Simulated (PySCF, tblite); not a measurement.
# C₆H₉GeNS: geometry, infrared bands and NMR shifts

Aim: predict the infrared bands and NMR shifts of C₆H₉GeNS (`N#CC[C@@H]1[CH2][GeH2][CH]=CS1`).

The runs use tblite 0.8.0 and PySCF 2.14.0, with density-fitted response routines of our own; the level of theory stands in each step. All values are computed, except where a source is named. Atoms count from 0, in the outputs and in this text.

### 1 The molecule as given

18 atoms, charge 0, multiplicity 1; geometry from: force field or distance geometry start.

Bonds of the start (Å): N0–C1 1.14, C1–C2 1.48, C2–C3 1.50, C3–C4 1.49, C4–Ge5 1.94, Ge5–C6 1.93, C6–C7 1.34, C7–S8 1.81, S8–C3 1.84, C2–H9 1.12, C2–H10 1.13, C3–H11 1.12, C4–H12 1.11, C4–H13 1.13, Ge5–H14 1.55, Ge5–H15 1.54, C6–H16 1.09, C7–H17 1.07.

### 2 Geometry optimisation with GFN2-xTB

What the job is given:

```
{"job": {"kind": "relax", "xc": "GFN2-xTB", "basis": "xTB"}, "charge": 0, "multiplicity": 1}
N     -3.378900     2.096300    -0.110200
C     -2.863600     1.111500     0.147600
C     -2.167100    -0.150800     0.476600
C     -0.680400     0.065700     0.479500
C     -0.200500     0.535200    -0.846400
Ge     1.599200    -0.047200    -1.289700
C      2.516400    -0.373200     0.374800
C      1.838700    -1.041400     1.321700
S      0.158200    -1.527800     0.840500
H     -2.497500    -0.549900     1.472400
H     -2.421700    -0.903400    -0.328900
H     -0.388600     0.744900     1.317900
H     -0.266200     1.643300    -0.853100
H     -0.843400     0.155800    -1.690000
H      1.472800    -1.420300    -1.995500
H      2.339200     0.989000    -2.157700
H      3.531900    -0.033800     0.551500
H      2.242800    -1.287500     2.277200
```

Started as:

```sh
OMP_NUM_THREADS=1 python probes_run.py task.json out
```

One launch serves the whole session: the jobs run in the order shown.

What it wrote:

```text
step      E/eV     max force
  0    -691.94470    1.982
  1    -692.09652    2.356
  2    -692.09981    4.562
  3    -692.19400    0.777
  4    -692.22286    0.599
  5    -692.24622    0.293
  6    -692.26181    0.260
  7    -692.26830    0.211
  8    -692.27583    0.179
  9    -692.28046    0.195
 10    -692.28532    0.133
 11    -692.28883    0.182
 12    -692.29195    0.171
 13    -692.29485    0.173
 14    -692.29735    0.135
 15    -692.29884    0.072
 16    -692.29970    0.068
 17    -692.30045    0.086
 18    -692.30135    0.091
 19    -692.30236    0.085
 20    -692.30336    0.083
 21    -692.30438    0.092
 22    -692.30551    0.116
 23    -692.30665    0.096
 24    -692.30761    0.073
 25    -692.30838    0.085
 26    -692.30913    0.079
 27    -692.31001    0.082
 28    -692.31094    0.102
 29    -692.31176    0.082
 30    -692.31239    0.058
 31    -692.31293    0.060
 32    -692.31345    0.058
 33    -692.31399    0.060
 34    -692.31460    0.062
 35    -692.31532    0.068
 36    -692.31607    0.066
 37    -692.31675    0.061
 38    -692.31734    0.053
 39    -692.31797    0.068
 40    -692.31877    0.074
 41    -692.31966    0.071
 42    -692.32045    0.064
 43    -692.32115    0.072
 44    -692.32194    0.090
 45    -692.32307    0.094
 46    -692.32465    0.113
 47    -692.32661    0.131
 48    -692.32880    0.142
 49    -692.33095    0.123
 50    -692.33271    0.088
 51    -692.33407    0.078
 52    -692.33525    0.090
 53    -692.33643    0.113
 54    -692.33739    0.116
 55    -692.33857    0.110
 56    -692.33960    0.075
 57    -692.34098    0.076
 58    -692.34184    0.081
 59    -692.34352    0.097
 60    -692.34471    0.102
 61    -692.34581    0.075
 62    -692.34687    0.073
 63    -692.34817    0.082
 64    -692.34953    0.097
 65    -692.35096    0.112
 66    -692.35271    0.100
 67    -692.35533    0.113
 68    -692.35894    0.137
 69    -692.34954    0.466
 70    -692.36335    0.121
 71    -692.36516    0.095
 72    -692.36794    0.104
 73    -692.36938    0.106
 74    -692.37341    0.168
 75    -692.37494    0.179
 76    -692.37632    0.147
 77    -692.37744    0.157
 78    -692.37846    0.149
 79    -692.37968    0.106
 80    -692.38279    0.101
 81    -692.38416    0.111
 82    -692.38632    0.105
 83    -692.38802    0.094
 84    -692.38967    0.088
 85    -692.39076    0.072
 86    -692.39142    0.090
 87    -692.39225    0.087
 88    -692.39325    0.073
 89    -692.39451    0.071
 90    -692.39560    0.079
 91    -692.39656    0.102
 92    -692.39757    0.103
 93    -692.39878    0.092
 94    -692.40010    0.104
 95    -692.40139    0.097
 96    -692.40261    0.122
 97    -692.40398    0.142
 98    -692.40573    0.096
 99    -692.40778    0.073
100    -692.40879    0.073
101    -692.40961    0.067
102    -692.41035    0.060
103    -692.41120    0.082
104    -692.41204    0.100
105    -692.41289    0.089
106    -692.41371    0.096
107    -692.41452    0.078
108    -692.41524    0.053
109    -692.41567    0.075
110    -692.41602    0.045
111    -692.41646    0.047
112    -692.41696    0.047
113    -692.41745    0.060
114    -692.41793    0.047
115    -692.41842    0.049
116    -692.41890    0.056
117    -692.41929    0.042
118    -692.41958    0.037
119    -692.41982    0.041
120    -692.42006    0.042
121    -692.42034    0.046
122    -692.42070    0.048
123    -692.42117    0.048
124    -692.42174    0.056
125    -692.42242    0.059
126    -692.42323    0.073
127    -692.42401    0.069
128    -692.42470    0.050
129    -692.42525    0.057
130    -692.42579    0.067
131    -692.42626    0.110
132    -692.42675    0.044
133    -692.42721    0.042
134    -692.42772    0.042
135    -692.42813    0.037
136    -692.42841    0.028
137    -692.42855    0.025
138    -692.42866    0.024
139    -692.42880    0.023
140    -692.42898    0.025
141    -692.42913    0.025
142    -692.42926    0.021
143    -692.42937    0.021
144    -692.42947    0.018
145    -692.42954    0.018
146    -692.42959    0.017
147    -692.42962    0.014
148    -692.42965    0.010
```

Step by step: (not every step is listed)

| step | energy from step 0 (eV) | largest force (eV/Å) |
| --- | --- | --- |
| 0 | 0.0000 | 1.9822 |
| 1 | -0.1518 | 2.3560 |
| 2 | -0.1551 | 4.5616 |
| 3 | -0.2493 | 0.7769 |
| 4 | -0.2782 | 0.5991 |
| 5 | -0.3015 | 0.2928 |
| 6 | -0.3171 | 0.2605 |
| 7 | -0.3236 | 0.2106 |
| 8 | -0.3311 | 0.1788 |
| 21 | -0.3597 | 0.0918 |
| 34 | -0.3699 | 0.0622 |
| 47 | -0.3819 | 0.1307 |
| 60 | -0.4000 | 0.1016 |
| 73 | -0.4247 | 0.1059 |
| 86 | -0.4467 | 0.0904 |
| 99 | -0.4631 | 0.0729 |
| 112 | -0.4723 | 0.0474 |
| 125 | -0.4777 | 0.0588 |
| 138 | -0.4840 | 0.0238 |
| 143 | -0.4847 | 0.0212 |
| 144 | -0.4848 | 0.0177 |
| 145 | -0.4848 | 0.0180 |
| 146 | -0.4849 | 0.0167 |
| 147 | -0.4849 | 0.0140 |
| 148 | -0.4850 | 0.0103 |

Distances of close pairs at the start and the end, largest changes first:

| bond | before (Å) | after (Å) | change (Å) |
| --- | --- | --- | --- |
| C7–S8 | 1.814 | 1.745 | -0.069 |
| Ge5–H14 | 1.549 | 1.501 | -0.048 |
| C1–C2 | 1.479 | 1.440 | -0.039 |
| Ge5–H15 | 1.541 | 1.503 | -0.038 |
| C2–H10 | 1.131 | 1.094 | -0.037 |
| C4–Ge5 | 1.943 | 1.979 | +0.036 |
| C4–H13 | 1.126 | 1.092 | -0.035 |
| C3–C4 | 1.486 | 1.518 | +0.032 |

The end geometry stands in the next job.

### 3 Harmonic vibrations with GFN2-xTB

What the job is given:

```
{"job": {"kind": "ir", "xc": "GFN2-xTB", "basis": "xTB"}, "charge": 0, "multiplicity": 1}
N     -3.178364     2.251448    -0.360001
C     -2.746999     1.292855     0.088250
C     -2.172070     0.094867     0.643116
C     -0.654937     0.079115     0.422463
C     -0.282039    -0.002026    -1.047163
Ge     1.661522     0.334572    -1.206119
C      2.428425    -0.591719     0.317023
C      1.719007    -1.246215     1.233854
S     -0.015809    -1.351136     1.389896
H     -2.397660     0.059492     1.713270
H     -2.629264    -0.776212     0.163805
H     -0.211183     0.970308     0.881862
H     -0.864929     0.736009    -1.602630
H     -0.542072    -0.986376    -1.441887
H      2.231898    -0.199137    -2.488034
H      1.956635     1.807255    -1.149694
H      3.505480    -0.640069     0.409609
H      2.183599    -1.826714     2.020721
```

What it wrote:

```text
mode    cm-1     km/mol
  1      47.9      1.28
  2      69.6      3.46
  3      82.7      9.46
  4     151.7      4.29
  5     212.4      3.97
  6     247.6      0.93
  7     280.7      5.18
  8     299.6      1.60
  9     359.8      0.49
 10     384.2      2.16
 11     432.3     52.00
 12     475.4     16.09
 13     528.2     27.27
 14     571.0      5.82
 15     585.5      6.30
 16     647.1      9.43
 17     658.4    141.47
 18     692.2     28.99
 19     694.6     57.92
 20     765.8     72.15
 21     811.2     60.25
 22     836.0    230.12
 23     879.1      6.73
 24     892.9      0.51
 25     979.6      7.45
 26    1023.0     15.82
 27    1083.5     13.58
 28    1092.5      0.11
 29    1135.1      3.58
 30    1155.3      1.10
 31    1205.9      3.22
 32    1218.7      9.54
 33    1269.8     26.39
 34    1280.1     19.68
 35    1307.5     11.76
 36    1422.6      7.32
 37    1449.9      3.10
 38    1588.8    126.15
 39    1968.0    296.39
 40    2022.4    448.05
 41    2413.9    205.34
 42    2898.4     19.90
 43    2951.4     26.76
 44    2953.4      5.39
 45    2964.3      6.23
 46    2966.5     20.29
 47    3025.0     13.57
 48    3039.0     31.69
```

Which atoms move in the most intense modes:

| cm⁻¹ | km/mol | atoms |
| --- | --- | --- |
| 658 | 141.5 | H14 29 %, C4 23 %, H15 10 % |
| 766 | 72.2 | C7 42 %, S8 18 %, H16 14 %, C6 11 % |
| 811 | 60.2 | H12 23 %, C3 20 %, C4 18 %, H13 17 % |
| 836 | 230.1 | H15 48 %, H14 47 % |
| 1589 | 126.2 | C7 49 %, C6 48 % |
| 1968 | 296.4 | H15 61 %, H14 38 % |
| 2022 | 448.1 | H14 61 %, H15 38 % |
| 2414 | 205.3 | C1 60 %, N0 39 % |

### 4 Nuclear shieldings: PBE0/pcSseg-1

Settings changed since step 3:

```diff
@@ -1,2 +1,2 @@
-{"job": {"kind": "ir", "xc": "GFN2-xTB", "basis": "xTB"}, "charge": 0, "multiplicity": 1}
+{"job": {"kind": "nmr", "xc": "PBE0", "basis": "pcSseg-1"}, "charge": 0, "multiplicity": 1}
 N     -3.178364     2.251448    -0.360001
```

With the program's defaults for keys left out, this is: GIAO PBE0/pcSseg-1 NMR shielding, non-relativistic, gas phase.

What it wrote:

```text
coarse grid: 72184 points
cycle   1  E = -2762.8414487771  dE =  5.777e-01  |g| = 9.707e-01  |ddm| = 4.215e+00
cycle   2  E = -2762.6820947736  dE =  1.594e-01  |g| = 1.260e+00  |ddm| = 1.416e+00
cycle   3  E = -2762.9100073570  dE = -2.279e-01  |g| = 4.027e-01  |ddm| = 1.091e+00
cycle   4  E = -2762.9431691420  dE = -3.316e-02  |g| = 8.645e-02  |ddm| = 2.996e-01
cycle   5  E = -2762.9443276264  dE = -1.158e-03  |g| = 1.988e-02  |ddm| = 7.884e-02
cycle   6  E = -2762.9444231460  dE = -9.552e-05  |g| = 6.964e-03  |ddm| = 2.883e-02
cycle   7  E = -2762.9444337502  dE = -1.060e-05  |g| = 2.279e-03  |ddm| = 7.851e-03
cycle   8  E = -2762.9444349466  dE = -1.196e-06  |g| = 6.007e-04  |ddm| = 2.255e-03
final grid: 151376 points
cycle   9  E = -2762.9444988710  dE =  7.242e-08  |g| = 9.286e-04  |ddm| = 2.270e-03
cycle  10  E = -2762.9444984128  dE =  4.582e-07  |g| = 1.678e-03  |ddm| = 2.093e-03
cycle  11  E = -2762.9444990654  dE = -6.526e-07  |g| = 2.555e-04  |ddm| = 1.352e-03
cycle  12  E = -2762.9444990795  dE = -1.416e-08  |g| = 2.792e-05  |ddm| = 1.975e-04
cycle  13  E = -2762.9444990797  dE = -1.673e-10  |g| = 8.600e-06  |ddm| = 3.071e-05
converged SCF energy = -2762.9444990797

GIAO shielding tensors (ppm)
atom      isotropic    diamagn.    paramagn.     s11        s22        s33       span
  0 N      -36.237     339.595    -375.832   -212.578   -197.749    301.617    514.195
  1 C       65.000     259.654    -194.653    -51.328    -45.579    291.908    343.236
  2 C      160.526     248.285     -87.758    140.549    158.709    182.322     41.773
  3 C      139.697     251.880    -112.183    127.645    139.166    152.280     24.634
  4 C      169.637     252.368     -82.731    150.854    167.914    190.144     39.290
  5 Ge    1506.866    2754.271   -1247.404   1467.143   1481.491   1571.964    104.821
  6 C       65.777     258.325    -192.548    -40.066     55.831    181.567    221.632
  7 C       35.410     258.250    -222.840    -78.906     46.933    138.204    217.111
  8 S      411.799    1057.981    -646.182    224.046    418.229    593.122    369.076
  9 H       29.083      27.442       1.642     22.784     29.045     35.421     12.637
 10 H       29.414      28.305       1.109     24.926     29.187     34.130      9.204
 11 H       28.409      34.130      -5.721     25.915     27.157     32.154      6.239
 12 H       29.670      33.052      -3.382     23.429     29.269     36.314     12.885
 13 H       30.579      32.131      -1.552     26.642     28.858     36.236      9.593
 14 H       27.529      28.880      -1.350     21.066     21.503     40.020     18.954
 15 H       27.320      29.569      -2.250     20.908     21.914     39.137     18.229
 16 H       25.577      29.249      -3.672     23.193     26.531     27.006      3.812
 17 H       24.517      29.039      -4.522     20.740     25.866     26.946      6.206
```

It took 93 s on 1 thread of Arm Neoverse V1, shared host; peak memory 1.1 GiB.

The references, computed at this level on geometries of the same kind, shield at (ppm): 1H TMS 31.72, 13C TMS 186.9, 15N NH3 267.7, 33S CS2 504, 73Ge GeMe4 1331. Their shielding less the atom's gives the shift. The references are single molecules in the gas phase, so shifts against H2O, NH3, PH3, H3PO4 or CFCl3 are not on the usual liquid scales and can be off by tens of ppm.

| atoms | environment | σ (ppm) | δ (ppm) |
| --- | --- | --- | --- |
| C7 | alkene CH | 35.4 | 151.5 |
| C1 | nitrile carbon | 65.0 | 121.9 |
| C6 | alkene CH | 65.8 | 121.1 |
| C3 | sp3 CH bonded to S | 139.7 | 47.2 |
| C2 | sp3 CH2 α to a nitrile | 160.5 | 26.4 |
| C4 | sp3 CH2 bonded to Ge | 169.6 | 17.3 |
| H17 | hydrogen on an alkene CH | 24.52 | 7.20 |
| H16 | hydrogen on an alkene CH | 25.58 | 6.14 |
| H15 | hydrogen on a germanium bonded to 2 C, in a 6-membered ring | 27.32 | 4.40 |
| H14 | hydrogen on a germanium bonded to 2 C, in a 6-membered ring | 27.53 | 4.19 |
| H11 | hydrogen on an sp3 CH bonded to S | 28.41 | 3.31 |
| H9 | hydrogen on an sp3 CH2 α to a nitrile | 29.08 | 2.63 |
| H10 | hydrogen on an sp3 CH2 α to a nitrile | 29.41 | 2.30 |
| H12 | hydrogen on an sp3 CH2 bonded to Ge | 29.67 | 2.05 |
| H13 | hydrogen on an sp3 CH2 bonded to Ge | 30.58 | 1.14 |
| N0 | nitrile nitrogen | -36.2 | 304.0 |
| Ge5 | germanium bonded to 2 C, 2 H, in a 6-membered ring | 1507 | -176 |
| S8 | sulfide sulfur | 412 | 92 |

Charges from the same density, by scheme (e):

| atoms | Mulliken | IAO | Hirshfeld | ESP fit |
| --- | --- | --- | --- | --- |
| N0 | -0.24 | -0.24 | -0.22 | -0.48 |
| C1 | 0.06 | 0.14 | 0.09 | 0.45 |
| C2 | -0.10 | -0.30 | -0.05 | -0.47 |
| C3 | -0.47 | -0.16 | -0.02 | 0.15 |
| C4 | -0.41 | -0.51 | -0.16 | -0.36 |
| Ge5 | 0.54 | 0.64 | 0.34 | 0.54 |
| C6 | -0.42 | -0.44 | -0.16 | -0.42 |
| C7 | -0.22 | -0.24 | -0.06 | -0.11 |
| S8 | 0.12 | 0.13 | 0.03 | -0.19 |

Mayer bond orders: N0–C1 3.05, C1–C2 1.02, C2–C3 0.99, C3–C4 0.95, C4–Ge5 0.92, Ge5–C6 0.87, C6–C7 1.82, C7–S8 1.08, S8–C3 1.01.

Ring of atoms C3, C4, Ge5, C6, C7, S8: NICS(0) -1.9, NICS(1) -1.7, NICS(1)zz 5.0 ppm (means of both faces).

Orbitals, density, ELF and potential are computed afterwards from the orbital file.

Frontier orbitals at PBE0/pcSseg-1, with the share of their density that lies nearest to each atom:

| orbital | energy (eV) | lies on |
| --- | --- | --- |
| HOMO | -6.70 | S8 52 %; C6 23 %; C7 8 % |
| LUMO | -0.66 | C6, C7 about 25 % each; S8 12 %; H17 7 % |

ELF in a plane through or near 8 of the atoms.

Values, 10 rows by 14 columns:
```
0.00 0.00 0.00 0.00 0.00 0.00 0.00 0.00 0.00 0.00 0.00 0.00 0.00 0.00
0.00 0.00 0.00 0.00 0.02 0.00 0.09 0.21 0.01 0.00 0.00 0.00 0.00 0.00
0.00 0.00 0.00 0.77 1.00 0.17 0.79 0.93 0.17 0.14 0.26 0.00 0.00 0.00
0.00 0.00 0.00 0.05 0.81 0.46 0.68 0.77 0.04 0.99 0.96 0.02 0.00 0.00
0.00 0.00 0.86 0.92 0.54 0.64 0.16 0.61 0.76 0.20 0.47 0.16 0.03 0.00
0.00 0.00 0.85 0.92 0.62 0.71 0.13 0.71 0.42 0.55 0.35 0.73 0.27 0.00
0.00 0.00 0.00 0.03 0.25 0.62 0.24 0.54 0.74 0.05 0.70 0.76 0.56 0.00
0.00 0.00 0.00 0.08 0.35 0.34 0.27 0.10 0.72 0.01 0.29 0.50 0.16 0.00
0.00 0.00 0.00 0.01 0.06 0.06 0.03 0.00 0.00 0.00 0.00 0.00 0.00 0.00
0.00 0.00 0.00 0.00 0.00 0.00 0.00 0.00 0.00 0.00 0.00 0.00 0.00 0.00
```
The map spans 12.5 Å across and 10.1 Å up, centred on the molecule. Atoms in the plane (x, y in Å): C1 (3.0, -0.3), C3 (0.7, 0.4), Ge5 (-1.6, -1.4), C6 (-2.5, 0.3), C7 (-1.9, 1.5), H9 (2.4, 1.7), H16 (-3.5, 0.3), H17 (-2.5, 2.4).

On the surface of density 0.002 e/bohr³ the electrostatic potential runs from -1.63 V near N0 to 1.29 V near H10.

### 5 Outcome

| quantity | value |
| --- | --- |
| strongest single infrared mode (GFN2-xTB) | 2022 cm⁻¹, 448 km/mol |
| zero-point energy (GFN2-xTB) | 80.1 kcal/mol |
| 13C shifts against TMS (PBE0/pcSseg-1) | 151.5, 121.9, 121.1, 47.2, 26.4, 17.3 ppm |
| 1H shifts against TMS (PBE0/pcSseg-1) | 7.20, 6.14, 4.40, 4.19, 3.31, 2.63, 2.30, 2.05, 1.14 ppm |
| 15N shifts against NH3 (PBE0/pcSseg-1) | 304.0 ppm |
| 73Ge shifts against GeMe4 (PBE0/pcSseg-1) | -176 ppm |
| 33S shifts against CS2 (PBE0/pcSseg-1) | 92 ppm |
| surface potential, least and greatest | -1.63 V and 1.29 V |

**Reading.** Relaxing lowered the energy by 0.485 eV in 148 steps; the close pair that moved most is C7–S8, from 1.814 to 1.745 Å. All 48 modes are real, so the xTB geometry is a minimum. The strongest single mode, at 2022 cm⁻¹, moves mainly H14 and H15. GFN2-xTB is a fitted tight-binding method: band positions and strengths are rough. Its intensities can rank the bands wrongly. At PBE0/pcSseg-1: The largest span, 514 ppm, is at N0, where the paramagnetic term is -376 ppm. By nearest atom (PBE0/pcSseg-1), the HOMO sits on S8 52 %; C6 23 % and the LUMO on C6, C7 about 25 % each; S8 12 %. Spin-orbit coupling is left out, which matters for shieldings and couplings at and beside the heavy atoms.
